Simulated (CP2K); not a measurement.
**MNDO run of C2H7NSSi (SMILES NC(=S)C[SiH3])**

Aim: the energy change on altering one bond length of C2H7NSSi at MNDO, from 2 runs. 

The results are computed with CP2K 2026.2.

2 further runs of the same task are left out: 2 set aside as unsound or not needed.

### 1 The structure to begin with

C2H7NSSi has 12 atoms, charge 0, and is taken as a singlet. As SMILES, `NC(=S)C[SiH3]`. The coordinates come from a GFN2-xTB relaxation. This is one conformer, not always the lowest.

Bond lengths: N1–C2 1.345 Å, C2–S3 1.643 Å, C2–C4 1.478 Å, C4–Si5 1.922 Å, N1–H6 1.006 Å, N1–H7 1.006 Å, C4–H8 1.088 Å, C4–H9 1.091 Å, Si5–H10 1.456 Å, Si5–H11 1.462 Å, Si5–H12 1.466 Å. Some angles: N1–C2–S3 120.2°, N1–C2–C4 117.2°, S3–C2–C4 122.5°, C2–C4–Si5 109.8°, C2–N1–H6 122.0°, C2–N1–H7 118.9°, C2–C4–H8 109.4°, C2–C4–H9 110.8°, Si5–C4–H8 108.4°, Si5–C4–H9 109.8°.

### 2 Energy and gradient at MNDO

File molecule.xyz:

```xyz
12

N      0.135300     1.657440     0.905990
C      0.577410     0.387510     0.903920
S      2.132300     0.051780     1.315230
C     -0.370770    -0.656950     0.463600
Si    -0.237260    -0.898190    -1.438160
H     -0.810530     1.892320     0.656380
H      0.771190     2.392820     1.166130
H     -0.121830    -1.599180     0.947590
H     -1.394350    -0.390190     0.731930
H      1.121380    -1.289910    -1.786590
H     -1.211760    -1.926630    -1.800840
H     -0.591100     0.379180    -2.065190
```

File qs.inp:

```
&force_eval
  method Quickstep
  &dft
    charge 0
    multiplicity 1
    &qs
      method MNDO
      eps_default 1.0E-10
      &se
        &coulomb
          cutoff [angstrom] 50
          rc_range [angstrom] 0
        &end
        &exchange
          cutoff [angstrom] 50
          rc_range [angstrom] 0
        &end
      &end
    &end
    &poisson
      periodic NONE
      poisson_solver ANALYTIC
    &end
    ! self-consistent field
    &scf
      scf_guess ATOMIC
      eps_scf 1.0E-07
      max_scf 150
      added_mos 2
      &diagonalization
        algorithm STANDARD
      &end
      &mixing
        method DIRECT_P_MIXING
        alpha 0.4
      &end
    &end
    &print
      &moments
        periodic F
        reference COM
        max_moment 1
      &end
      &mo ON
        energies T
        occupation_numbers T
        ndigits 6
        &each
          qs_scf 0
        &end
        add_last NUMERIC
      &end
      &hirshfeld OFF
      &end
    &end
  &end
  ! structure
  &subsys
    ! box in angstrom
    &cell
      abc [angstrom] 13.5 14.3 13.4
      periodic NONE
    &end
    &topology
      coord_file_name molecule.xyz
      coord_file_format XYZ
      &center_coordinates
      &end
    &end
  &end
  &print
    &forces ON
    &end
  &end
&end
&global
  project_name qs
  run_type ENERGY_FORCE
  print_level MEDIUM
&end
```

The run is started by

```
$ OMP_NUM_THREADS=1 cp2k.psmp -i qs.inp -o qs.out
```

Standard output:

```text
CP2K| version string:                                       CP2K version 2026.2
[...]
 GLOBAL| Method name                                                        CP2K
[...]
 GLOBAL| Run type                                                   ENERGY_FORCE
[...]
                             - Atoms:                                         12
[...]
                             - Spherical basis functions:                     27
[...]
 Number of electrons:                                                         30
[...]
     1 P_Mix/Diag. 0.40E+00    0.0     0.78059565       -24.6911670052 -2.47E+01
[...]
    26 DIIS/Diag.  0.44E-07    0.0     0.00000007       -32.2653394792  7.11E-15
  *** SCF run converged in    26 steps ***
  Core-core repulsion energy [eV]:                           2149.99828254567001
  Core Hamiltonian energy [eV]:                             -1367.08675712909439
  Two-electron integral energy [eV]:                        -3321.79212649626106
  Electronic energy [eV]:                                   -3027.98282037722493
  Total energy [eV]:                                         -877.98453783155480
  Atomic reference energy [eV]:                               878.87938860347037
  Heat of formation [kcal/mol]:                                20.63575066313688
[...]
 SE_DIPOLE| Moment [Debye]          4.14980319      -1.53771069       1.65341760
 SE_DIPOLE| Derivative [a.u.]       0.00000000       0.00000000       0.00000000
 ENERGY| Total FORCE_EVAL ( QS ) energy [hartree]            -32.265339479234648
 FORCES| Atomic forces [hartree/bohr]
 FORCES|   Atom     x               y               z               |f|
 FORCES|      1 -4.67437980E-03  3.07352978E-02  1.69853178E-03   3.11350825E-02
 FORCES|      2  6.36319860E-02 -2.74553113E-02  1.50748123E-02   7.09230126E-02
 FORCES|      3 -4.49467762E-02  1.13457923E-02 -1.03961810E-02   4.75081074E-02
 FORCES|      4  5.85659160E-03 -2.22909702E-03 -4.66391357E-02   4.70582354E-02
 FORCES|      5 -4.04303891E-03 -1.48595365E-03  6.68308033E-03   7.95096124E-03
 FORCES|      6  1.01487983E-02  4.75196202E-03  4.41279003E-03   1.20437521E-02
 FORCES|      7 -1.05957569E-02  7.33056007E-05 -2.19615200E-03   1.08212070E-02
 FORCES|      8 -1.61413204E-04 -1.45197114E-02  5.73037197E-03   1.56104207E-02
 FORCES|      9 -1.44304013E-02 -2.58587098E-03  1.86021091E-03   1.47778075E-02
 FORCES|     10 -2.94976593E-02  7.61242101E-03  5.42888907E-03   3.09440413E-02
 FORCES|     11  2.13526215E-02  2.20331225E-02  6.15364932E-03   3.12931356E-02
 FORCES|     12  7.35942807E-03 -2.82759569E-02  1.21891330E-02   3.16585831E-02
 FORCES| Sum     4.71844785E-16  9.85322934E-16  2.28983499E-16
[...]
```

It took 0.95 s on 1 thread of Intel Xeon Platinum 8488C (Sapphire Rapids), shared host; peak memory 0.19 GiB.

### 3 The distorted shape at the same level

File molecule.xyz:

```xyz
12

N      0.121950     1.681563     1.096159
C      0.564060     0.411633     1.094089
S      2.118950     0.075903     1.505399
C     -0.384120    -0.632827     0.653769
Si    -0.237260    -0.898190    -1.438160
H     -0.823880     1.916443     0.846549
H      0.757840     2.416943     1.356299
H     -0.135180    -1.575057     1.137759
H     -1.407700    -0.366067     0.922099
H      1.121380    -1.289910    -1.786590
H     -1.211760    -1.926630    -1.800840
H     -0.591100     0.379180    -2.065190
```

File gas.inp:

```
&GLOBAL
  PROJECT gas
  RUN_TYPE ENERGY_FORCE
  PRINT_LEVEL MEDIUM
&END
&FORCE_EVAL
  METHOD Quickstep
  &DFT
    &QS
      METHOD MNDO
      EPS_DEFAULT 1.0E-10
      &SE
        &COULOMB
          CUTOFF [angstrom] 50
          RC_RANGE [angstrom] 0
        &END
        &EXCHANGE
          CUTOFF [angstrom] 50
          RC_RANGE [angstrom] 0
        &END
      &END
    &END
    &POISSON
      PERIODIC NONE
      POISSON_SOLVER ANALYTIC
    &END
    &SCF
      SCF_GUESS ATOMIC
      EPS_SCF 1.0E-07
      MAX_SCF 150
      ADDED_MOS 2
      &DIAGONALIZATION
        ALGORITHM STANDARD
      &END
      &MIXING
        METHOD DIRECT_P_MIXING
        ALPHA 0.4
      &END
    &END
    &PRINT
      &MOMENTS
        PERIODIC F
        REFERENCE COM
        MAX_MOMENT 1
      &END
      &MO ON
        ENERGIES T
        OCCUPATION_NUMBERS T
        NDIGITS 6
        &EACH
          QS_SCF 0
        &END
        ADD_LAST NUMERIC
      &END
      &HIRSHFELD OFF
      &END
    &END
  &END
  &SUBSYS
    &CELL
      ABC 13.5 14.3 13.6
      PERIODIC NONE
    &END
    &TOPOLOGY
      COORD_FILE_NAME molecule.xyz
      COORD_FILE_FORMAT XYZ
      &CENTER_COORDINATES
      &END
    &END
  &END
  &PRINT
    &FORCES ON
    &END
  &END
&END
```

The run is started by

```
$ OMP_NUM_THREADS=1 cp2k.psmp -i gas.inp -o gas.out
```

Standard output:

```text
CP2K| version string:                                       CP2K version 2026.2
[...]
 GLOBAL| Method name                                                        CP2K
[...]
 GLOBAL| Run type                                                   ENERGY_FORCE
[...]
                             - Atoms:                                         12
[...]
                             - Spherical basis functions:                     27
[...]
 Number of electrons:                                                         30
[...]
     1 P_Mix/Diag. 0.40E+00    0.0     0.78016583       -24.7282178903 -2.47E+01
[...]
    26 DIIS/Diag.  0.37E-07    0.0     0.00000010       -32.2462361075 -9.95E-14
  *** SCF run converged in    26 steps ***
  Core-core repulsion energy [eV]:                           2119.92600267633679
  Core Hamiltonian energy [eV]:                             -1366.05458810323626
  Two-electron integral energy [eV]:                        -3262.67224644500266
  Electronic energy [eV]:                                   -2997.39071132573781
  Total energy [eV]:                                         -877.46470864940068
  Atomic reference energy [eV]:                               878.87938860347037
  Heat of formation [kcal/mol]:                                32.62329733239089
[...]
 SE_DIPOLE| Moment [Debye]          4.25209037      -1.41445464       2.26814509
 SE_DIPOLE| Derivative [a.u.]       0.00000000       0.00000000       0.00000000
 ENERGY| Total FORCE_EVAL ( QS ) energy [hartree]            -32.246236107465819
 FORCES| Atomic forces [hartree/bohr]
 FORCES|   Atom     x               y               z               |f|
 FORCES|      1 -4.61874614E-03  3.09922188E-02  8.45089602E-04   3.13458868E-02
 FORCES|      2  5.94152251E-02 -3.23160029E-02  9.27738819E-03   6.82683159E-02
 FORCES|      3 -4.41689882E-02  1.11984315E-02 -1.07210751E-02   4.68107449E-02
 FORCES|      4  8.86502918E-03 -3.73564837E-03 -6.73689383E-02   6.80523156E-02
 FORCES|      5 -5.54231799E-03  3.67105093E-03  3.79665873E-02   3.85442039E-02
 FORCES|      6  1.02874450E-02  4.55256974E-03  4.51404951E-03   1.21216360E-02
 FORCES|      7 -1.07652684E-02  3.98718008E-05 -2.12470264E-03   1.09730103E-02
 FORCES|      8 -2.88438344E-04 -1.32368307E-02  1.88778965E-04   1.32413187E-02
 FORCES|      9 -1.25211737E-02 -3.38182880E-03 -2.96196434E-03   1.33037510E-02
 FORCES|     10 -3.01406414E-02  8.12608939E-03  7.56625085E-03   3.21207059E-02
 FORCES|     11  2.18549021E-02  2.28407467E-02  8.21683442E-03   3.26627131E-02
 FORCES|     12  7.62297283E-03 -2.87506682E-02  1.46017016E-02   3.31348808E-02
 FORCES| Sum    -7.35522754E-16  9.85322934E-16  5.89805982E-16
[...]
```

Wall time 1.1 s (1 thread of Intel Xeon Platinum 8488C (Sapphire Rapids), shared host); peak memory 0.19 GiB.

### 4 Summary of results

At MNDO:

| quantity | value |
| --- | --- |
| first shape: total energy | -32.26534 Eh |
| first shape: dipole moment | 4.72 D |
| first shape: HOMO energy | -8.59 eV |
| first shape: LUMO energy | -0.02 eV |
| first shape: HOMO–LUMO gap | 8.57 eV |
| first shape: heat of formation at this unrelaxed shape | 20.6 kcal/mol |
| first shape: largest force on an atom | 3.647 eV/Å |
| distorted shape: total energy | -32.24624 Eh |
| distorted shape: dipole moment | 5.02 D |
| distorted shape: HOMO energy | -8.47 eV |
| distorted shape: LUMO energy | 0.02 eV |
| distorted shape: HOMO–LUMO gap | 8.49 eV |
| distorted shape: heat of formation at this unrelaxed shape | 32.6 kcal/mol |
| distorted shape: largest force on an atom | 3.510 eV/Å |
| energy change with the C4–Si5 bond stretched from 1.922 to 2.114 Å | 0.520 eV |

With the C4–Si5 bond stretched from 1.922 to 2.114 Å the energy rises by 0.52 eV (12.0 kcal/mol). The first shape isn't relaxed at this level, so the change isn't measured from a minimum. The largest force (first shape) is 3.65 eV/Å: the shape isn't a stationary point for this species at this level.
